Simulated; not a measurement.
**Be2Si: from a guess to a relaxed structure**

Program: an electronic-structure code. Level of theory: DFT PBE, scalar-relativistic, plane waves, PAW. These are calculated values, not measurements.

## Step 1: The system as given

It takes space group P4/mmm (No. 123, tetragonal). The conventional cell has a = 3.293 Å, b = 3.293 Å, c = 4.300 Å, α = 90.00°, β = 90.00°, γ = 90.00°. Around Be (site symmetry 4mm) lie 1 Si at 1.34 Å. Si (site symmetry 4/mmm) is surrounded by 2 Be at 1.34 Å.

As a file:

```xyz
3
Lattice="3.2926 0.0000 0.0000 0.0000 3.2926 0.0000 0.0000 0.0000 4.3004" Properties=species:S:1:pos:R:3 pbc="T T T"
Be    1.6463    1.6463    0.8147
Be    1.6463    1.6463    3.4857
Si    1.6463    1.6463    2.1502
```

The cell is invented: random cell by space group and Wyckoff sites (P4/mmm, No. 123). The dimensions are guesses.

## Step 2: Probe: one point on a coarse mesh

Contents of input.yaml:

```yaml
crystal:
  lattice:
    - [3.29262651, 0.0, 0.0]
    - [0.0, 3.29262651, 0.0]
    - [0.0, 0.0, 4.30037614]
  atoms:
    - { symbol: Be, position: [0.5, 0.5, 0.18944423] }
    - { symbol: Be, position: [0.5, 0.5, 0.81055577] }
    - { symbol: Si, position: [0.5, 0.5, 0.5] }
basis:
  ecutwfc: 420
kpoints:
  mp_grid: { grid: [6, 6, 4] }
hamiltonian:
  xc: pbe
scf:
  occupations: { method: gaussian, width: 0.1 }
  lower_state_search: "off"
output:
  forces: true
  stress: true
  eigenvalues: true
```

Command:

```sh
> dft run input.yaml --threads 1 --pin off --max-ram 2048MiB --backend cpu --events-out ev --progress --plain --runs-dir out
```

What time and memory should one allow on 1 thread of Intel Xeon Platinum 8488C (Sapphire Rapids), shared host?

About 1 s, with a peak of 0.34 GiB.
